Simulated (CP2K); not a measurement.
# GFN1-xTB run of C2H5BClF (SMILES BC(F)CCl)

Aim: the energy change on altering one bond length of C2H5BClF at GFN1-xTB, from 2 runs. 

The results are computed with CP2K 2026.2.

3 further runs of the same task are left out: 2 that didn't finish, 1 set aside as unsound or not needed.

### Step 1. Starting point

C2H5BClF: 10 atoms, total charge 0, spin state singlet. SMILES: `BC(F)CCl`. Geometry: relaxed at PBE0-D4/def2-TZVP. This is one conformer, not always the lowest.

Bond lengths: B1–C2 1.558 Å, C2–F3 1.386 Å, C2–C4 1.509 Å, C4–Cl5 1.782 Å, B1–H6 1.192 Å, B1–H7 1.195 Å, C2–H8 1.109 Å, C4–H9 1.090 Å, C4–H10 1.089 Å. Some angles: B1–C2–F3 113.9°, B1–C2–C4 115.3°, F3–C2–C4 109.7°, C2–C4–Cl5 112.6°, B1–C2–H8 102.6°, F3–C2–H8 107.0°, C4–C2–H8 107.5°, C2–B1–H6 120.8°, C2–B1–H7 118.2°, C2–C4–H9 110.7°.

### Step 2. A single-point energy at GFN1-xTB

molecule.xyz reads:

```xyz
10

B     -1.309200    -0.711700    -0.281200
C      0.178900    -0.496800     0.126500
F      0.520300    -1.080300     1.336000
C      0.655300     0.934900     0.100000
Cl     2.428700     1.067800     0.206300
H     -2.010300    -1.450800     0.336900
H     -1.707400    -0.172300    -1.270600
H      0.728500    -1.046200    -0.665100
H      0.248500     1.491800     0.943700
H      0.349800     1.412800    -0.829700
```

mol.inp reads:

```
&GLOBAL
  PROJECT mol
  RUN_TYPE ENERGY
  PRINT_LEVEL MEDIUM
&END GLOBAL

&FORCE_EVAL
  METHOD QUICKSTEP
  &DFT
    CHARGE 0
    MULTIPLICITY 1
    &QS
      METHOD XTB
      EPS_DEFAULT 1.0E-10
      &XTB
        GFN_TYPE 1
        CHECK_ATOMIC_CHARGES F
      &END XTB
    &END QS
    &POISSON
      PERIODIC NONE
      POISSON_SOLVER ANALYTIC
    &END POISSON
    &SCF
      SCF_GUESS ATOMIC
      EPS_SCF 1.0E-07
      MAX_SCF 50
      &OT ON
        MINIMIZER DIIS
        PRECONDITIONER FULL_ALL
      &END OT
      &OUTER_SCF
        EPS_SCF 1.0E-07
        MAX_SCF 10
      &END OUTER_SCF
    &END SCF
    &PRINT
      &MOMENTS
        PERIODIC F
        REFERENCE COM
        MAX_MOMENT 1
      &END MOMENTS
      &MO_CUBES
        NLUMO 1
        NHOMO -1
        WRITE_CUBE F
      &END MO_CUBES
      &HIRSHFELD OFF
      &END HIRSHFELD
    &END PRINT
  &END DFT
  &SUBSYS
    &CELL
      ABC [angstrom] 16.4 14.9 14.6
      PERIODIC NONE
    &END CELL
    &TOPOLOGY
      COORD_FILE_NAME molecule.xyz
      COORD_FILE_FORMAT XYZ
      &CENTER_COORDINATES
      &END CENTER_COORDINATES
    &END TOPOLOGY
  &END SUBSYS
&END FORCE_EVAL
```

The run is started by

```
OMP_NUM_THREADS=1 cp2k.psmp -i mol.inp -o mol.out
```

Log:

```text
CP2K| version string:                                       CP2K version 2026.2
[...]
 GLOBAL| Method name                                                        CP2K
[...]
 GLOBAL| Run type                                                         ENERGY
[...]
                             - Atoms:                                         10
[...]
                             - Spherical basis functions:                     35
[...]
 Number of electrons:                                                         30
[...]
     1 OT DIIS     0.15E+00    0.0     0.04390563       -17.6215058509 -1.76E+01
[...]
    10 OT DIIS     0.15E+00    0.0     0.00000005       -17.6746587491 -1.64E-12
  *** SCF run converged in    10 steps ***
[...]
 TB_DIPOLE| Moment [Debye]         -1.95630042       0.72630171      -1.90619829
 TB_DIPOLE| Derivative [a.u.]       0.00000000       0.00000000       0.00000000
[...]
 ENERGY| Total FORCE_EVAL ( QS ) energy [hartree]            -17.674658749140942
[...]
```

Wall time 0.34 s (1 thread of Arm Neoverse V2, shared host).

### Step 3. The distorted shape at the same level

molecule.xyz reads:

```xyz
10

B     -1.391646    -0.629284    -0.162451
C      0.096454    -0.414384     0.245249
F      0.437854    -0.997884     1.454749
C      0.572854     1.017316     0.218749
Cl     2.346254     1.150216     0.325049
H     -2.092746    -1.368384     0.455649
H     -1.789846    -0.089884    -1.151851
H      0.728500    -1.046200    -0.665100
H      0.166054     1.574216     1.062449
H      0.267354     1.495216    -0.710951
```

molecule.inp reads:

```
&GLOBAL
    PROJECT molecule
    RUN_TYPE ENERGY
    PRINT_LEVEL MEDIUM
&END

&FORCE_EVAL
    METHOD QUICKSTEP
    &DFT
        CHARGE 0
        MULTIPLICITY 1
        ! Quickstep
        &QS
            METHOD XTB
            EPS_DEFAULT 1.0E-10
            &XTB
                GFN_TYPE 1
                CHECK_ATOMIC_CHARGES F
            &END
        &END
        &POISSON
            PERIODIC NONE
            POISSON_SOLVER ANALYTIC
        &END
        &SCF
            SCF_GUESS ATOMIC
            EPS_SCF 1.0E-07
            MAX_SCF 50
            &OT ON
                MINIMIZER DIIS
                PRECONDITIONER FULL_ALL
            &END
            &OUTER_SCF
                EPS_SCF 1.0E-07
                MAX_SCF 10
            &END
        &END
        ! extra output
        &PRINT
            &MOMENTS
                PERIODIC F
                REFERENCE COM
                MAX_MOMENT 1
            &END
            &MO_CUBES
                NLUMO 1
                NHOMO -1
                WRITE_CUBE F
            &END
            &HIRSHFELD OFF
            &END
        &END
    &END
    ! structure
    &SUBSYS
        &CELL
            ABC [angstrom] 16.4 14.9 14.6
            PERIODIC NONE
        &END
        &TOPOLOGY
            COORD_FILE_NAME molecule.xyz
            COORD_FILE_FORMAT XYZ
            &CENTER_COORDINATES
            &END
        &END
    &END
&END
```

The run is started by

```
OMP_NUM_THREADS=1 cp2k.psmp molecule.inp > molecule.out
```

Log:

```text
CP2K| version string:                                       CP2K version 2026.2
[...]
 GLOBAL| Method name                                                        CP2K
[...]
 GLOBAL| Run type                                                         ENERGY
[...]
                             - Atoms:                                         10
[...]
                             - Spherical basis functions:                     35
[...]
 Number of electrons:                                                         30
[...]
     1 OT DIIS     0.15E+00    0.0     0.04511245       -17.6093536840 -1.76E+01
[...]
    10 OT DIIS     0.15E+00    0.0     0.00000007       -17.6636594859 -2.92E-12
  *** SCF run converged in    10 steps ***
[...]
 TB_DIPOLE| Moment [Debye]         -1.93750896       0.75060217      -1.84193617
 TB_DIPOLE| Derivative [a.u.]       0.00000000       0.00000000       0.00000000
[...]
 ENERGY| Total FORCE_EVAL ( QS ) energy [hartree]            -17.663659485948333
[...]
```

It took 0.32 s on 1 thread of Arm Neoverse V2, shared host.

### Step 4. Results

Level: GFN1-xTB.

| quantity | value |
| --- | --- |
| first shape: total energy | -17.67466 Eh |
| first shape: dipole moment (from atomic charges alone) | 2.83 D |
| first shape: HOMO energy | -12.34 eV |
| first shape: dispersion energy | -8.04 kJ/mol |
| distorted shape: total energy | -17.66366 Eh |
| distorted shape: dipole moment (from atomic charges alone) | 2.78 D |
| distorted shape: HOMO energy | -12.34 eV |
| distorted shape: dispersion energy | -8.05 kJ/mol |
| energy change with the C2–H8 bond stretched from 1.109 to 1.276 Å | 0.299 eV |

In words: With the C2–H8 bond stretched from 1.109 to 1.276 Å the energy rises by 0.30 eV (28.9 kJ/mol). The first shape isn't relaxed at this level, so the change isn't measured from a minimum. The dipole (first shape) comes from point charges on the atoms alone, without atomic dipoles, so it is partial. The dipole (distorted shape) comes from point charges on the atoms alone, without atomic dipoles, so it is partial.
